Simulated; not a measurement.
# Ir3Rh2: a closer look at a trial structure

This session takes a relaxed cell of Ir3Rh2 and sets out to see whether it has a gap, which orbitals make up the states near it and how charge is shared and see how the gap depends on the functional.

Computed with an electronic-structure code (DFT PBE, scalar-relativistic, plane waves, PAW, unless a step names another level, unless a step's input says otherwise).

2 further runs of the same task are left out: 1 that didn't finish, 1 set aside as unsound or not needed.

## (1) The structure to begin with

Symmetry: P6_3/mmc, No. 194, hexagonal system. Conventional cell: a = 2.740 Å, b = 2.740 Å, c = 22.116 Å, α = 90.00°, β = 90.00°, γ = 120.00°. Ir (site symmetry -6m2) has 12 Ir at 2.73 to 2.74 Å as nearest neighbours. Around Ir (site symmetry 3m) lie 3 Rh at 2.71 Å and 9 Ir at 2.73 to 2.74 Å. Rh (site symmetry 3m) is surrounded by 3 Ir at 2.71 Å and 9 Rh at 2.72 to 2.74 Å.

As a file:

```cif
data_structure
_symmetry_space_group_name_H-M 'P 1'
_symmetry_Int_Tables_number 1
_cell_length_a 2.7400
_cell_length_b 2.7400
_cell_length_c 22.1165
_cell_angle_alpha 90.000
_cell_angle_beta 90.000
_cell_angle_gamma 120.000
_cell_volume 143.79
loop_
_atom_site_label
_atom_site_type_symbol
_atom_site_fract_x
_atom_site_fract_y
_atom_site_fract_z
_atom_site_occupancy
Ir1 Ir 0.33333 0.66667 0.75000 1
Ir2 Ir 0.33333 0.66667 0.14956 1
Ir3 Ir 0.33333 0.66667 0.35044 1
Ir4 Ir 0.66667 0.33333 0.85044 1
Ir5 Ir 0.66667 0.33333 0.25000 1
Ir6 Ir 0.66667 0.33333 0.64956 1
Rh1 Rh 0.33333 0.66667 0.94997 1
Rh2 Rh 0.33333 0.66667 0.55003 1
Rh3 Rh 0.66667 0.33333 0.05003 1
Rh4 Rh 0.66667 0.33333 0.44997 1
```

It is the end of an earlier relaxation with the same method, from a generated guess; it needn't be the stable form of this composition. At a tolerance of 0.05 Å it has space group P6_3/mmc (No. 194); it has 14.38 Å³/atom, an uncorrected energy of +0.05 eV/atom over the elements.

## (2) Electronic structure at the relaxed geometry

File input.yaml:

```yaml
crystal:
  lattice:
    - [2.7399671469, 0.0, 0.0]
    - [-1.3699835734, 2.3728811547, 0.0]
    - [0.0, 0.0, 22.1164517888]
  atoms:
    - { symbol: Ir, position: [0.3333333333, 0.6666666667, 0.75] }
    - { symbol: Ir, position: [0.3333333333, 0.6666666667, 0.1495553274] }
    - { symbol: Ir, position: [0.3333333333, 0.6666666667, 0.3504446726] }
    - { symbol: Ir, position: [0.6666666667, 0.3333333333, 0.8504446726] }
    - { symbol: Ir, position: [0.6666666667, 0.3333333333, 0.25] }
    - { symbol: Ir, position: [0.6666666667, 0.3333333333, 0.6495553274] }
    - { symbol: Rh, position: [0.3333333333, 0.6666666667, 0.9499671157] }
    - { symbol: Rh, position: [0.3333333333, 0.6666666667, 0.5500328843] }
    - { symbol: Rh, position: [0.6666666667, 0.3333333333, 0.0500328843] }
    - { symbol: Rh, position: [0.6666666667, 0.3333333333, 0.4499671157] }
basis:
  ecutwfc: 420
kpoints:
  mp_grid: { grid: [18, 18, 2] }
  band_path:
    path:
      - [[0.0, 0.0, 0.0], [0.5, 0.0, 0.0], [0.33333333, 0.33333333, 0.0], [0.0, 0.0, 0.0], [0.0, 0.0, 0.5], [0.5, 0.0, 0.5], [0.33333333, 0.33333333, 0.5], [0.0, 0.0, 0.5]]
      - [[0.5, 0.0, 0.5], [0.5, 0.0, 0.0]]
      - [[0.33333333, 0.33333333, 0.5], [0.33333333, 0.33333333, 0.0]]
    npoints: 14
hamiltonian:
  xc: pbe
scf:
  occupations: { method: gaussian, width: 0.1 }
  n_extra_bands: 25
output:
  forces: true
  stress: true
  eigenvalues: true
  populations: true
  dos: { projected: true, de: 0.02, nscf_kmesh: { grid: [22, 22, 3] } }
  bader: true
  write_density: true
  write_potential: true
  elf: true
  volumetric_format: npy
```

Started as:

```sh
$ dft run input.yaml --threads 1 --pin off --max-ram 2560MiB --backend cpu --events-out ev --progress --plain --runs-dir out
```

The program printed, shortened:

```text
Warning: RAYON_NUM_THREADS=1 ignored (pool sized by the plan → 1); use --threads N
scf.n_extra_bands = 25 over 85 filled bands (N_el = 170.0): the run solves 110 bands
[...]
Pseudopotentials: kind: paw
Pseudopotential: Ir, paw, valence charge 17, recommended cutoff 420 eV (normal), Ir.paw
Pseudopotential: Rh, paw, valence charge 17, recommended cutoff 420 eV (normal), Rh.paw
Functional definition: PBE
[...]
Crystal: 10 atoms, lattice volume = 143.793 Å³
Basis set: ecut = 420 eV, 2815 PW (Γ), exchange–correlation on 40×40×300 points (8 copies of the dense FFT grid, shifted against one another)
Bands: 110, of which v1, the nominal top of the filled ones, is band 85 counted from 1 (84 counted from 0)
Symmetry: 24 space group operations
Space group: P63/mmc (ITA 194), of the structure as read, at distance tolerance 5.2e-5 Å
k-points: 74 of 648
[...]
SCF iter   1: F=—  HF=-97222.948234 eV  |F-HF|=—  |Δ(HF+E_count)|=         —  Δρ=9.68e-3  dr2=3.54e-1  ethr=1.77e-3  ⟨swp⟩=5.3  Hψ=26322  notcnv=0  defer=538
[...]
SCF iter   7: F=-97222.964406 eV  HF=-97222.964406 eV  |F-HF|=3.23e-8  |Δ(HF+E_count)|=   7.37e-8  Δρ=5.53e-6  dr2=4.44e-8  ethr=5.88e-11  ⟨swp⟩=13.7  Hψ=54530  notcnv=0
[...]
NSCF: frozen V_eff on 129 k-points
NSCF: frozen V_eff on 104 k-points
SCF converged after 7 iterations
Free energy (F): -97222.964406 eV
[...]
E sigma→0 (E₀):  -97222.932796 eV
Entropy (-TS):   -0.063220 eV (-6.322 meV/atom)
Fermi energy:    23.743278 eV
[...]
--- Forces (eV/Å), atoms counted from 1 ---
  atom   1  Ir    -0.00000000     0.00000000     0.00000000
  atom   2  Ir    -0.00000000     0.00000000     0.00063417
  atom   3  Ir    -0.00000000     0.00000000    -0.00063417
  atom   4  Ir     0.00000000    -0.00000000    -0.00063417
  atom   5  Ir     0.00000000    -0.00000000     0.00000000
  atom   6  Ir     0.00000000    -0.00000000     0.00063417
  atom   7  Rh    -0.00000000     0.00000000     0.00204976
  atom   8  Rh    -0.00000000     0.00000000    -0.00204976
[...]
--- Stress (GPa, compression-positive) ---
       -0.000478       0.000000       0.000000
        0.000000      -0.000478       0.000000
        0.000000       0.000000      -0.014105
  P = ⅓ Tr σ = -0.0050 GPa (-0.050 kbar)
--- Band table (eV; the first three rows and the last of 74) ---
[...]
--- Löwdin populations: 10 sites ---
  site symbol       q [e]
     0     Ir     16.7861
     1     Ir     16.7637
     2     Ir     16.7637
     3     Ir     16.7637
     4     Ir     16.7861
     5     Ir     16.7637
     6     Rh     16.9385
     7     Rh     16.9385
     8     Rh     16.9385
     9     Rh     16.9385
  spilling = 0.009524 (of n_electrons = 170.000000)
--- Bader charges: 10 sites ---
  site symbol  charge [e]  shift [e]
     0     Ir      0.0072     0.0000
     1     Ir     -0.0340     0.0002
     2     Ir     -0.0340     0.0002
     3     Ir     -0.0340     0.0002
     4     Ir      0.0072     0.0000
     5     Ir     -0.0340     0.0002
     6     Rh      0.0304     0.0002
     7     Rh      0.0304     0.0002
     8     Rh      0.0304     0.0002
     9     Rh      0.0304     0.0002
  estimated error of the sums over rays = 1.5e-4 e
```

Run time: 4.7 min. Hardware: 1 thread of Arm Neoverse V2, shared host; peak memory 1.4 GiB.

Site by site:

```
atom  Löwdin electrons  Bader charge (e)  Bader volume (Å³)
 Ir1             16.79             +0.01               14.4
 Ir2             16.76             -0.03               14.8
 Ir3             16.76             -0.03               14.8
 Ir4             16.76             -0.03               14.8
 Ir5             16.79             +0.01               14.4
 Ir6             16.76             -0.03               14.8
 Rh7             16.94             +0.03               14.0
 Rh8             16.94             +0.03               14.0
 Rh9             16.94             +0.03               14.0
Rh10             16.94             +0.03               14.0
```

The Löwdin counts miss 1.62 of the 170 electrons, which the atomic orbitals do not span, so they are no charges.

From bands.tsv, the levels nearest the Fermi level at the path's corners, in eV from the Fermi level:

| point | band 80 | band 81 | band 82 | band 83 | band 84 | band 85 | band 86 | band 87 |
| --- | --- | --- | --- | --- | --- | --- | --- | --- |
| Γ | -1.73 | -1.73 | -1.68 | -1.63 | -1.63 | -1.24 | -0.86 | -0.86 |
| M | 0.38 | 0.49 | 0.51 | 0.51 | 0.80 | 0.81 | 0.83 | 1.02 |
| K | -0.10 | -0.10 | -0.02 | -0.02 | 0.13 | 0.13 | 0.23 | 0.23 |
| Γ | -1.73 | -1.73 | -1.68 | -1.63 | -1.63 | -1.24 | -0.86 | -0.86 |
| A | -2.00 | -2.00 | -2.00 | -1.27 | -1.27 | -1.27 | -1.27 | -0.49 |
| L | 0.35 | 0.51 | 0.51 | 0.65 | 0.65 | 0.82 | 0.82 | 1.02 |
| H | -0.08 | -0.04 | -0.04 | 0.03 | 0.03 | 0.15 | 0.15 | 0.22 |
| A | -2.00 | -2.00 | -2.00 | -1.27 | -1.27 | -1.27 | -1.27 | -0.49 |
| L | 0.35 | 0.51 | 0.51 | 0.65 | 0.65 | 0.82 | 0.82 | 1.02 |
| M | 0.38 | 0.49 | 0.51 | 0.51 | 0.80 | 0.81 | 0.83 | 1.02 |
| H | -0.08 | -0.04 | -0.04 | 0.03 | 0.03 | 0.15 | 0.15 | 0.22 |
| K | -0.10 | -0.10 | -0.02 | -0.02 | 0.13 | 0.13 | 0.23 | 0.23 |

Counts of states by energy window (eV from the Fermi level), total and by projection:

| from | to | total | Ir 6s | Ir 5d | Rh 5s | Rh 4d |
| --- | --- | --- | --- | --- | --- | --- |
| -8 | -7 | 4.41 | 1.51 | 2.45 | 0.18 | 0.20 |
| -7 | -6 | 7.67 | 0.83 | 5.35 | 0.55 | 0.85 |
| -6 | -5 | 11.89 | 0.46 | 6.96 | 0.78 | 3.50 |
| -5 | -4 | 13.02 | 0.31 | 6.50 | 0.45 | 5.50 |
| -4 | -3 | 15.56 | 0.38 | 8.62 | 0.29 | 5.92 |
| -3 | -2 | 15.43 | 0.37 | 7.07 | 0.34 | 7.18 |
| -2 | -1 | 9.93 | 0.20 | 4.61 | 0.20 | 4.55 |
| -1 | 0 | 10.43 | 0.15 | 5.13 | 0.13 | 4.81 |
| 0 | 1 | 15.54 | 0.30 | 9.07 | 0.22 | 5.77 |
| 1 | 2 | 2.89 | 0.44 | 1.29 | 0.35 | 0.50 |
| 2 | 3 | 2.69 | 0.56 | 0.82 | 0.43 | 0.33 |
| 3 | 4 | 2.41 | 0.58 | 0.49 | 0.38 | 0.20 |
| 4 | 5 | 2.45 | 0.67 | 0.33 | 0.33 | 0.13 |
| 5 | 6 | 2.18 | 0.50 | 0.18 | 0.32 | 0.09 |

Below -8 eV lie 82 or so more states.

Density in a lattice plane of the grid's cell (edges 2.74 and 22.12 Å, at 0.333 of the third edge), which holds Ir and Rh.

Ten even steps from '0' (0.26 e/Å³) to '9' (14.29 e/Å³):
```
010000
000000
000464
000000
010000
000000
000464
000000
010000
000000
000595
000000
010000
000000
000464
000000
010000
000000
000595
000000
```
Columns run along the first of these edges and rows up along the second, over one cell in 6 and 20 even steps from the bottom left corner. Atoms in the plane (fractional): Ir at (0.67, 0.85), Ir at (0.67, 0.25), Ir at (0.67, 0.65), Rh at (0.67, 0.05), Rh at (0.67, 0.45).

ELF in the same plane.

Ten even steps from '0' (0.20) to '9' (0.77):
```
242000
101111
223837
111101
253111
111101
223837
101111
242000
000000
202999
111000
253111
111101
223837
111101
253111
111000
202999
000000
```
Columns run along the first of these edges and rows up along the second, over one cell in 6 and 20 even steps from the bottom left corner. Atoms in the plane (fractional): Ir at (0.67, 0.85), Ir at (0.67, 0.25), Ir at (0.67, 0.65), Rh at (0.67, 0.05), Rh at (0.67, 0.45).

Both are smooth fields of the valence electrons: close to the nuclei they are not physical.

(Continued in part 2 of 2.)
